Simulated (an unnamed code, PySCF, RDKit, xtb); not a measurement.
# Solving CHBSi2, step by step, part 2 of 2

Task: start from the formula CHBSi2, draw up candidate structures, narrow them down in stages, and characterise the one that lies lowest at 298.15 K.

xtb, the unnamed code and PySCF; isolated molecules. Earlier steps stand in the parts before.

### Step 10. Energies at the top level

Each finalist gets a single point at CCSD(T)/def2-TZVPP.

c511ar, CCSD(T)/def2-TZVPP:

The input, input.yaml:

```yaml
crystal:
  periodic: [false, false, false]
  atoms:
    - {symbol: C, position_ang: [0.948440, 0.795485, 2.159688]}
    - {symbol: B, position_ang: [0.988714, -0.119947, 1.070433]}
    - {symbol: Si, position_ang: [0.356313, 1.336718, 3.723477]}
    - {symbol: Si, position_ang: [-0.303820, -0.672581, 2.544010]}
    - {symbol: H, position_ang: [1.397235, -0.473947, 0.013287]}
basis:
  gaussian: {orbitals: def2-TZVPP}
correlation: {method: ccsd_t, frozen_orbitals: {Si: 5, C: 1, B: 1, H: 0}}
magnetization: {spin_polarized: false}
```

The run is started by

```console
$ dft run input.yaml --threads 1 --pin off --max-ram 2610MiB --events-out events.jsonl --progress --plain --runs-dir runs
```

The program printed, shortened:

```text
Warning: RAYON_NUM_THREADS=1 ignored (pool sized by the plan → 1); use --threads N
Functional definition: HF
  name "HF"
[...]
966 factors; integrals over basis functions are off by at most 7.4e-4 eV
[...]
mean field -17440.70974172 eV, -640.9342612705 hartree, gradient 2.4e-6 eV, S^2 0.000000; 0 other end points of the search recorded, 0 dependent functions left out
12 core orbitals not correlated: weight in the atoms' cores, before any rotation towards them, 1.000 or more for the frozen orbitals, at most 0.000 for the correlated occupied ones
reference -17440.70974172 eV, -640.9342612705 hartree; 8, 8 occupied and 140, 140 virtual orbitals, 966 factors
second order -12.25220608 eV of doubles, -0.00000000 eV of singles
cycle   1  -12.23996196 eV  change    1.2e-2 eV  update   1.2e-1
[...]
cycle  11  -12.80379266 eV  change   -1.5e-5 eV  update   7.1e-6
perturbative correction -0.88812391 eV, -0.0326379516 hartree
Total energy: -17454.40165829 eV, -641.4374299238 hartree
```

It took 44 s on 1 thread of Intel Xeon at 2.50GHz (Skylake/Cascade Lake), shared host; peak memory 1.1 GiB.

### Step 11. c863 at CCSD(T)/def2-TZVPP

The input, input.yaml:

```yaml
crystal:
  periodic: [false, false, false]
  atoms:
    - {symbol: C, position_ang: [-0.666878, -0.278128, -1.052988]}
    - {symbol: B, position_ang: [0.522175, -0.954788, -0.697091]}
    - {symbol: Si, position_ang: [-0.858260, -0.345864, 0.793042]}
    - {symbol: Si, position_ang: [1.345511, -1.549772, 0.911208]}
    - {symbol: H, position_ang: [-1.274127, 0.125282, -1.857930]}
basis:
  gaussian: {orbitals: def2-TZVPP}
correlation: {method: ccsd_t, frozen_orbitals: {Si: 5, C: 1, B: 1, H: 0}}
```

The run is started by

```console
$ dft run input.yaml --threads 1 --pin off --max-ram 2610MiB --events-out events.jsonl --progress --plain --runs-dir runs
```

The program printed, shortened:

```text
Warning: RAYON_NUM_THREADS=1 ignored (pool sized by the plan → 1); use --threads N
[... 2 set-up lines as earlier in the session ...]
[...]
963 factors; integrals over basis functions are off by at most 1.3e-3 eV
[...]
mean field -17440.08392707 eV, -640.9112630062 hartree, gradient 1.8e-6 eV, S^2 0.000000; 0 other end points of the search recorded, 0 dependent functions left out; unrestricted orbitals would lower it
[...]
12 core orbitals not correlated: weight in the atoms' cores, before any rotation towards them, 1.000 or more for the frozen orbitals, at most 0.000 for the correlated occupied ones
reference -17440.08392707 eV, -640.9112630062 hartree; 8, 8 occupied and 140, 140 virtual orbitals, 963 factors
second order -12.16404764 eV of doubles, -0.00000000 eV of singles
cycle   1  -12.29865141 eV  change   -1.3e-1 eV  update   1.2e-1
[...]
cycle  11  -12.86667545 eV  change   -2.1e-6 eV  update   8.8e-6
perturbative correction -0.89227088 eV, -0.0327903501 hartree
Total energy: -17453.84287340 eV, -641.4168949578 hartree
```

Run time: 50 s. Hardware: 1 thread of Intel Xeon at 2.50GHz (Skylake/Cascade Lake), shared host; peak memory 1.1 GiB.

For c863 the log finds that unrestricted Hartree-Fock orbitals lie lower, a sign to watch the closed-shell reference there.

### Step 12. Free energies and the winner

Energies in kcal/mol from c511ar; G adds the thermal terms to the CCSD(T)/def2-TZVPP energy.

```tsv
label	SMILES	spin	PBE0-D3(BJ)/pcseg-1	HF/def2-TZVPP	MP2/def2-TZVPP	CCSD(T)/def2-TZVPP	G	share at equilibrium	T1
c511ar	[BH]1[C]2[Si][Si]12 ‡	singlet	0.0	0.0	0.0	0.0	0.0	100.0 %	0.016
c863	[CH]1[B]2[Si][Si]12 ‡	singlet	12.9	14.4	16.5	12.9	13.6	< 0.1 %	0.020
```

‡ marks the bonded skeleton alone, with all bonds drawn single: no Lewis structure was assigned that passes a check against the bond lengths.

Lowest found: c511ar, `[BH]1[C]2[Si][Si]12` ‡, a singlet of point group Cs. Bond lengths: C1–B2 1.423 Å, C1–Si3 1.758 Å, C1–Si4 1.968 Å, B2–Si4 2.037 Å, B2–H5 1.187 Å. Angles: C1–B2–Si4 66.6°, B2–C1–Si3 152.7°, B2–C1–Si4 71.8°, Si3–C1–Si4 80.9°, C1–Si4–B2 41.6°, C1–B2–H5 152.0°, Si4–B2–H5 141.4°. A long bond or contact: Si3–Si4 2.422 Å.

```xyz
5

C     0.9484    0.7955    2.1597
B     0.9887   -0.1199    1.0704
Si    0.3563    1.3367    3.7235
Si   -0.3038   -0.6726    2.5440
H     1.3972   -0.4739    0.0133
```

‡ marks the bonded skeleton alone, with all bonds drawn single: no Lewis structure was assigned that passes a check against the bond lengths.

### Step 13. Density, orbitals and dipole (PBE0/def2-TZVPD)

The input, input.yaml:

```yaml
crystal:
  periodic: [false, false, false]
  atoms:
    - symbol: C
      position_ang: [0.948440, 0.795485, 2.159688]
    - symbol: B
      position_ang: [0.988714, -0.119947, 1.070433]
    - symbol: Si
      position_ang: [0.356313, 1.336718, 3.723477]
    - symbol: Si
      position_ang: [-0.303820, -0.672581, 2.544010]
    - symbol: H
      position_ang: [1.397235, -0.473947, 0.013287]
basis:
  gaussian:
    orbitals: def2-TZVPD
hamiltonian:
  xc: {name: PBE0}
output:
  forces: true
  orbitals: {seedname: orbitals}
```

The run is started by

```console
$ dft run input.yaml --threads 1 --pin off --max-ram 2610MiB --events-out events.jsonl --progress --plain --runs-dir runs
```

The program printed, shortened:

```text
Warning: RAYON_NUM_THREADS=1 ignored (pool sized by the plan → 1); use --threads N
[... 2 set-up lines as earlier in the session ...]
[...]
982 factors; their error is unknown
[...]
mean field -17474.09465354 eV, -642.1611341508 hartree, gradient 2.1e-5 eV, S^2 0.000000; 0 other end points of the search recorded, 0 dependent functions left out
[...]
reference -17474.09468425 eV, -642.1611352796 hartree; 20, 20 occupied and 149, 149 virtual orbitals, 982 factors
Total energy: -17474.09468425 eV, -642.1611352796 hartree
Atom 0 at     0.948440     0.795485     2.159688 Å, force    -0.099761    -0.080780     0.071118 eV/Å
Atom 1 at     0.988714    -0.119947     1.070433 Å, force     0.025994     0.016115    -0.024051 eV/Å
Atom 2 at     0.356313     1.336718     3.723477 Å, force     0.027118    -0.132588    -0.192235 eV/Å
Atom 3 at    -0.303820    -0.672581     2.544010 Å, force     0.104018     0.150896     0.000472 eV/Å
Atom 4 at     1.397235    -0.473947     0.013287 Å, force    -0.057369     0.046357     0.144695 eV/Å
Dipole moment:    -0.038995    -0.021171     0.039426 e Å
```

Run time: 13 s. Hardware: 1 thread of Intel Xeon at 2.50GHz (Skylake/Cascade Lake), shared host; peak memory 0.33 GiB.

### Step 14. Frequencies after a tight-binding relaxation (GFN2-xTB)

The input, start.xyz:

```xyz
5
c511ar
C      0.948440     0.795485     2.159688
B      0.988714    -0.119947     1.070433
Si     0.356313     1.336718     3.723477
Si    -0.303820    -0.672581     2.544010
H      1.397235    -0.473947     0.013287
```

The run is started by

```console
$ xtb start.xyz --gfn 2 --ohess tight
```

The program printed, shortened:

```text
* xtb version 6.7.1
[...]
          :  # basis functions                  29          :
[...]
          :  # electrons                        16          :
[...]
          :  Hamiltonian                  GFN2-xTB          :
[...]
          :  net charge                          0          :
          :  unpaired electrons                  0          :
[...]
   *** convergence criteria satisfied after 16 iterations ***
[...]
   *** GEOMETRY OPTIMIZATION CONVERGED AFTER 12 ITERATIONS ***
[...]
   *** convergence criteria satisfied after 3 iterations ***
[...]
         ::                     SUMMARY                     ::
         :::::::::::::::::::::::::::::::::::::::::::::::::::::
         :: total energy              -7.142973967930 Eh    ::
         :: gradient norm              0.000071933491 Eh/a0 ::
         :: HOMO-LUMO gap              1.749143353893 eV    ::
         ::.................................................::
         :: SCC energy                -7.227849355702 Eh    ::
         :: -> isotropic ES            0.028282154143 Eh    ::
         :: -> anisotropic ES         -0.002609733592 Eh    ::
         :: -> anisotropic XC         -0.015986927769 Eh    ::
         :: -> dispersion             -0.003901135250 Eh    ::
         :: repulsion energy           0.084875387772 Eh    ::
         :: add. restraining           0.000000000000 Eh    ::
         :: total charge              -0.000000000000 e     ::
         :::::::::::::::::::::::::::::::::::::::::::::::::::::
[...]
         8        2.0000           -0.2682148              -7.2985 (HOMO)
         9                         -0.2039349              -5.5494 (LUMO)
[...]
     #   Z          covCN         q      C6AA      α(0)
     1   6 C        2.598    -0.348    37.963    10.075
     2   5 B        2.763     0.130    19.355     7.360
     3  14 Si       1.818     0.193   194.206    29.615
     4  14 Si       2.654     0.182   189.858    30.258
     5   1 H        0.942    -0.158     8.097     4.449
[...]
          | TOTAL ENERGY               -7.142973967892 Eh   |
          | TOTAL ENTHALPY             -7.120037945648 Eh   |
          | TOTAL FREE ENERGY          -7.153474039367 Eh   |
          | GRADIENT NORM               0.000071648773 Eh/α |
[...]
```

### Step 15. Electronic excitations (TD-PBE0/def2-SVPD)

An in-house driver calls PySCF's response routines at TD-PBE0/def2-SVPD; it has no typed input.

The program printed:

```text
coarse grid: 6040 points
cycle   1  E = -641.7455371518  dE =  4.335e-01  |g| = 4.692e-01  |ddm| = 3.061e+00
cycle   2  E = -641.4781911405  dE =  2.673e-01  |g| = 9.629e-01  |ddm| = 1.587e+00
cycle   3  E = -641.8144956506  dE = -3.363e-01  |g| = 5.008e-02  |ddm| = 1.157e+00
cycle   4  E = -641.8153343237  dE = -8.387e-04  |g| = 2.399e-02  |ddm| = 1.421e-01
cycle   5  E = -641.8155681757  dE = -2.339e-04  |g| = 8.149e-03  |ddm| = 5.542e-02
cycle   6  E = -641.8155951399  dE = -2.696e-05  |g| = 2.588e-03  |ddm| = 1.632e-02
cycle   7  E = -641.8155975158  dE = -2.376e-06  |g| = 3.599e-04  |ddm| = 4.347e-03
final grid: 51640 points
cycle   8  E = -641.8983789526  dE = -7.074e-06  |g| = 3.580e-03  |ddm| = 3.200e-02
cycle   9  E = -641.8983655331  dE =  1.342e-05  |g| = 7.374e-03  |ddm| = 1.140e-02
cycle  10  E = -641.8983829658  dE = -1.743e-05  |g| = 4.119e-04  |ddm| = 7.958e-03
cycle  11  E = -641.8983830276  dE = -6.180e-08  |g| = 1.254e-04  |ddm| = 9.420e-04
cycle  12  E = -641.8983830332  dE = -5.568e-09  |g| = 5.931e-05  |ddm| = 3.004e-04
cycle  13  E = -641.8983830346  dE = -1.436e-09  |g| = 1.498e-05  |ddm| = 1.142e-04
cycle  14  E = -641.8983830347  dE = -8.401e-11  |g| = 3.915e-06  |ddm| = 3.025e-05
converged SCF energy = -641.8983830347

Static polarisability (au): isotropic 83.091, principal 58.183 82.779 108.311

Singlet excitations
state   eV       nm        f      main configurations
  1   2.5312    489.8   0.00046   H->L 0.98
  2   3.0232    410.1   0.00028   H-1->L 0.95
  3   3.2080    386.5   0.00000   H->L+1 0.94
  4   3.9661    312.6   0.01286   H-1->L+1 0.96
  5   4.2574    291.2   0.03891   H-2->L 0.95
  6   4.6058    269.2   0.00236   H-3->L 0.61, H->L+2 0.37
  7   4.8328    256.5   0.00022   H-2->L+1 0.99
  8   5.2224    237.4   0.00218   H-1->L+2 0.63, H-3->L+1 0.35

Triplet excitations (Tamm-Dancoff, eV): 2.0067 2.6858 2.7072
```

The roots found:

```tsv
excited state	energy (eV)	strength
1	2.531	0.0005
2	3.023	0.0003
3	3.208	0.0000
4	3.966	0.0129
5	4.257	0.0389
6	4.606	0.0024
7	4.833	0.0002
8	5.222	0.0022
```

### Step 16. NMR shieldings (GIAO PBE0/pcSseg-1)

An in-house driver calls PySCF's response routines at GIAO PBE0/pcSseg-1; it has no typed input.

The program printed:

```text
coarse grid: 6040 points
cycle   1  E = -641.9971583667  dE =  4.614e-01  |g| = 4.854e-01  |ddm| = 2.429e+00
cycle   2  E = -641.7222462053  dE =  2.749e-01  |g| = 9.874e-01  |ddm| = 1.466e+00
cycle   3  E = -642.0676951150  dE = -3.454e-01  |g| = 5.722e-02  |ddm| = 1.193e+00
cycle   4  E = -642.0686598425  dE = -9.647e-04  |g| = 2.860e-02  |ddm| = 1.250e-01
cycle   5  E = -642.0689358754  dE = -2.760e-04  |g| = 1.122e-02  |ddm| = 5.743e-02
cycle   6  E = -642.0689850142  dE = -4.914e-05  |g| = 2.238e-03  |ddm| = 1.748e-02
cycle   7  E = -642.0689866430  dE = -1.629e-06  |g| = 3.264e-04  |ddm| = 3.151e-03
final grid: 51640 points
cycle   8  E = -642.0905748944  dE = -9.445e-06  |g| = 3.824e-03  |ddm| = 1.527e-02
cycle   9  E = -642.0905625370  dE =  1.236e-05  |g| = 7.194e-03  |ddm| = 1.040e-02
cycle  10  E = -642.0905788767  dE = -1.634e-05  |g| = 8.191e-04  |ddm| = 8.121e-03
cycle  11  E = -642.0905790396  dE = -1.630e-07  |g| = 2.196e-04  |ddm| = 1.188e-03
cycle  12  E = -642.0905790564  dE = -1.678e-08  |g| = 7.273e-05  |ddm| = 3.958e-04
cycle  13  E = -642.0905790583  dE = -1.923e-09  |g| = 1.870e-05  |ddm| = 1.164e-04
cycle  14  E = -642.0905790585  dE = -1.190e-10  |g| = 5.742e-06  |ddm| = 2.897e-05
converged SCF energy = -642.0905790585

GIAO shielding tensors (ppm)
atom      isotropic    diamagn.    paramagn.     s11        s22        s33       span
  0 C      -95.322     268.887    -364.209   -208.120   -134.676     56.830    264.951
  1 B        4.808     201.830    -197.022    -89.320     37.463     66.281    155.601
  2 Si     -45.597     877.449    -923.046   -470.125   -133.057    466.392    936.518
  3 Si      32.428     879.015    -846.587   -494.049   -456.536   1047.869   1541.918
  4 H       19.811      29.396      -9.585      9.097     23.507     26.829     17.732
```

Isotropic shieldings (absolute, not shifts):

```tsv
atoms	shielding (ppm)
C1	-95.3
B2	4.8
Si3	-45.6
Si4	32.4
H5	19.81
```

### Step 17. The cation at the same geometry (PBE0/def2-TZVPD)

input.yaml, as its differences from that of step 13:

```diff
@@ -14,8 +14,5 @@
 basis:
-  gaussian:
-    orbitals: def2-TZVPD
-hamiltonian:
-  xc: {name: PBE0}
-output:
-  forces: true
-  orbitals: {seedname: orbitals}
+  gaussian: {orbitals: def2-TZVPD}
+total_charge: 1
+magnetization: {spin_polarized: true, initial_magnetization: 1}
+hamiltonian: {xc: pbe0}
```

The run is started by

```console
$ dft run input.yaml --threads 1 --pin off --max-ram 2610MiB --events-out events.jsonl --progress --plain --runs-dir runs
```

The program printed:

```text
Warning: RAYON_NUM_THREADS=1 ignored (pool sized by the plan → 1); use --threads N
[... 2 set-up lines as earlier in the session ...]
  parameter a = 0.25
  parameter kappa = 0.804
  parameter beta = 0.06672455060314922
  exchange = (1 - a)*pbe_x(kappa = kappa, mu = beta*pi^2/3) + a*exact_x
  correlation = pbe_c(beta = beta)
982 factors; their error is unknown
mean field evaluation 1: about -17438.2373 eV, gradient 7.0e1 eV
mean field evaluation 2: about -17304.7749 eV, gradient 1.2e2 eV
mean field evaluation 4: about -17459.4588 eV, gradient 2.8e1 eV
mean field evaluation 8: about -17465.3056 eV, gradient 5.9e-1 eV
mean field evaluation 16: about -17465.3455 eV, gradient 2.6e-2 eV
mean field evaluation 32: about -17465.3456 eV, gradient 7.1e-5 eV
mean field -17465.34555807 eV, -641.8396108226 hartree, gradient 1.2e-5 eV, S^2 0.765610; 2 other end points of the search recorded, 0 dependent functions left out
reference -17465.34558695 eV, -641.8396118841 hartree; 20, 19 occupied and 149, 150 virtual orbitals, 982 factors
Total energy: -17465.34558695 eV, -641.8396118841 hartree
```

It took 38 s on 1 thread of Intel Xeon at 2.50GHz (Skylake/Cascade Lake), shared host; peak memory 0.42 GiB.

Difference from the parent: 8.75 eV.

### Step 18. The anion at the same geometry (PBE0/def2-TZVPD)

The input, input.yaml:

```yaml
crystal:
  periodic: [false, false, false]
  atoms:
    - {symbol: C, position_ang: [0.948440, 0.795485, 2.159688]}
    - {symbol: B, position_ang: [0.988714, -0.119947, 1.070433]}
    - {symbol: Si, position_ang: [0.356313, 1.336718, 3.723477]}
    - {symbol: Si, position_ang: [-0.303820, -0.672581, 2.544010]}
    - {symbol: H, position_ang: [1.397235, -0.473947, 0.013287]}
basis:
  gaussian:
    orbitals: def2-TZVPD
scf:
  lower_state_search: "off"
hamiltonian:
  xc: {name: PBE0}
total_charge: -1
magnetization:
  spin_polarized: true
  initial_magnetization: 1
```

The run is started by

```console
$ dft run input.yaml --threads 1 --pin off --max-ram 2610MiB --events-out events.jsonl --progress --plain --runs-dir runs
```

The program printed, shortened:

```text
Warning: RAYON_NUM_THREADS=1 ignored (pool sized by the plan → 1); use --threads N
[... 2 set-up lines as earlier in the session ...]
[...]
982 factors; their error is unknown
[...]
mean field -17475.31074094 eV, -642.2058245386 hartree, gradient 1.9e-6 eV, S^2 0.765156; 0 other end points of the search recorded, 0 dependent functions left out
reference -17475.31077210 eV, -642.2058256835 hartree; 21, 20 occupied and 148, 149 virtual orbitals, 982 factors
Total energy: -17475.31077210 eV, -642.2058256835 hartree
Checks for a lower state left out: stability, starts, cluster_reference, orbital_swaps, neighbouring_geometries, increment
```

Wall time 14 s (1 thread of Intel Xeon at 2.50GHz (Skylake/Cascade Lake), shared host); peak memory 0.42 GiB.

Parent less the species with the added electron: 1.22 eV.

### Step 19. The triplet at the same geometry (PBE0/def2-TZVPD)

The input, input.yaml:

```yaml
basis:
  gaussian:
    orbitals: def2-TZVPD
crystal:
  periodic: [false, false, false]
  atoms:
    - {symbol: C, position_ang: [0.948440, 0.795485, 2.159688]}
    - {symbol: B, position_ang: [0.988714, -0.119947, 1.070433]}
    - {symbol: Si, position_ang: [0.356313, 1.336718, 3.723477]}
    - {symbol: Si, position_ang: [-0.303820, -0.672581, 2.544010]}
    - {symbol: H, position_ang: [1.397235, -0.473947, 0.013287]}
magnetization:
  spin_polarized: true
  initial_magnetization: 2
hamiltonian:
  xc: {name: PBE0}
```

The run is started by

```console
$ dft run input.yaml --threads 1 --pin off --max-ram 2610MiB --events-out events.jsonl --progress --plain --runs-dir runs
```

The program printed, shortened:

```text
Warning: RAYON_NUM_THREADS=1 ignored (pool sized by the plan → 1); use --threads N
[... 7 set-up lines as earlier in the session ...]
982 factors; their error is unknown
mean field evaluation 1: about -17456.2559 eV, gradient 5.3e1 eV
mean field evaluation 2: about -17360.8553 eV, gradient 1.1e2 eV
mean field evaluation 4: about -17471.5098 eV, gradient 9.2e0 eV
mean field evaluation 8: about -17472.1303 eV, gradient 1.8e-1 eV
mean field evaluation 16: about -17472.1491 eV, gradient 6.7e-3 eV
mean field evaluation 32: about -17472.1272 eV, gradient 1.4e0 eV
mean field -17472.14910155 eV, -642.0896364340 hartree, gradient 4.0e-5 eV, S^2 2.034489; 4 other end points of the search recorded, 0 dependent functions left out
reference -17472.14913223 eV, -642.0896375615 hartree; 21, 19 occupied and 148, 150 virtual orbitals, 982 factors
Total energy: -17472.14913223 eV, -642.0896375615 hartree
```

Run time: 35 s. Hardware: 1 thread of Intel Xeon at 2.50GHz (Skylake/Cascade Lake), shared host; peak memory 0.42 GiB.

It lies 1.95 eV above the singlet.

### Step 20. Stability of the closed-shell solution (PBE0/def2-SVP)

The input, calc.py:

```python
from pyscf import gto, dft

mol = gto.M(
    atom='''
C    0.948440   0.795485   2.159688
B    0.988714  -0.119947   1.070433
Si   0.356313   1.336718   3.723477
Si  -0.303820  -0.672581   2.544010
H    1.397235  -0.473947   0.013287
''',
    spin=0,
    verbose=3,
    basis='def2-svp',
    max_memory=1860,
)

ks = dft.RKS(mol)
ks.xc = 'pbe0'
ks = ks.density_fit(auxbasis='def2-universal-jkfit')
ks.max_cycle = 100
ks.grids.level = 3
ks.kernel()
if not ks.converged:
    ks = ks.newton().run(ks.mo_coeff, ks.mo_occ)

e_tot = ks.e_tot
print('E = %.10f Eh' % e_tot)
mo_i, mo_e, stable_i, stable_e = ks.stability(internal=True, external=True, return_status=True)
print('stable: internal', stable_i, 'external', stable_e)
```

The run is started by

```console
$ OMP_NUM_THREADS=1 python calc.py
```

The program printed:

```text
converged SCF energy = -641.892065989897
E = -641.8920659899 Eh
<class 'pyscf.df.df_jk.DFRKS'> wavefunction is stable in the internal stability analysis
<class 'pyscf.df.df_jk.DFRKS'> wavefunction is stable in the real -> complex stability analysis
<class 'pyscf.df.df_jk.DFRKS'> wavefunction is stable in the RHF/RKS -> UHF/UKS stability analysis
stable: internal True external True
```

### Step 21. Results

This closing draws on all 2 parts.

| quantity | value |
| --- | --- |
| lowest structure found | [BH]1[C]2[Si][Si]12 ‡, singlet, Cs |
| next finalist | [CH]1[B]2[Si][Si]12 ‡, singlet, 13.6 kcal/mol higher in G |
| share at equilibrium, among the finalists | 100.0 % |
| funnel | 70 starts, 43 minima at GFN2-xTB, 17 screening runs, 1 rescued, 3 relaxed, 2 ranked |
| harmonic wavenumbers, lowest and highest (PBE0-D3(BJ)/pcseg-1) | 237 and 2796 cm⁻¹ |
| rotational constants, same geometry | 0.3591, 0.1584, 0.1099 cm⁻¹ |
| dipole moment (PBE0/def2-TZVPD) | 0.29 D |
| HOMO energy (PBE0/def2-TZVPD) | -6.80 eV |
| LUMO energy (PBE0/def2-TZVPD) | -2.88 eV |
| HOMO–LUMO gap (PBE0/def2-TZVPD) | 3.92 eV |
| lowest excitation (TD-PBE0/def2-SVPD) | 2.53 eV (f = 0.000) |
| strongest of the states computed, same level | 4.26 eV (f = 0.039) |
| lowest triplet excitation, same level, Tamm-Dancoff | 2.01 eV |
| vertical ionisation energy | 8.75 eV |
| vertical electron affinity | 1.22 eV |
| vertical triplet less singlet | +1.95 eV |

The lowest structure found is `[BH]1[C]2[Si][Si]12` ‡. The margin of 13.6 kcal/mol over the next finalist is beyond the usual error of the last level; it says nothing of structures that weren't ranked. PBE0-D3(BJ)/pcseg-1, HF/def2-TZVPP and MP2/def2-TZVPP already put its bonding pattern lowest among the structures in one piece. The search is not exhaustive (a finite list of starts, one conformer a finalist), so a lower isomer can't be ruled out.

‡ marks the bonded skeleton alone, with all bonds drawn single: no Lewis structure was assigned that passes a check against the bond lengths.
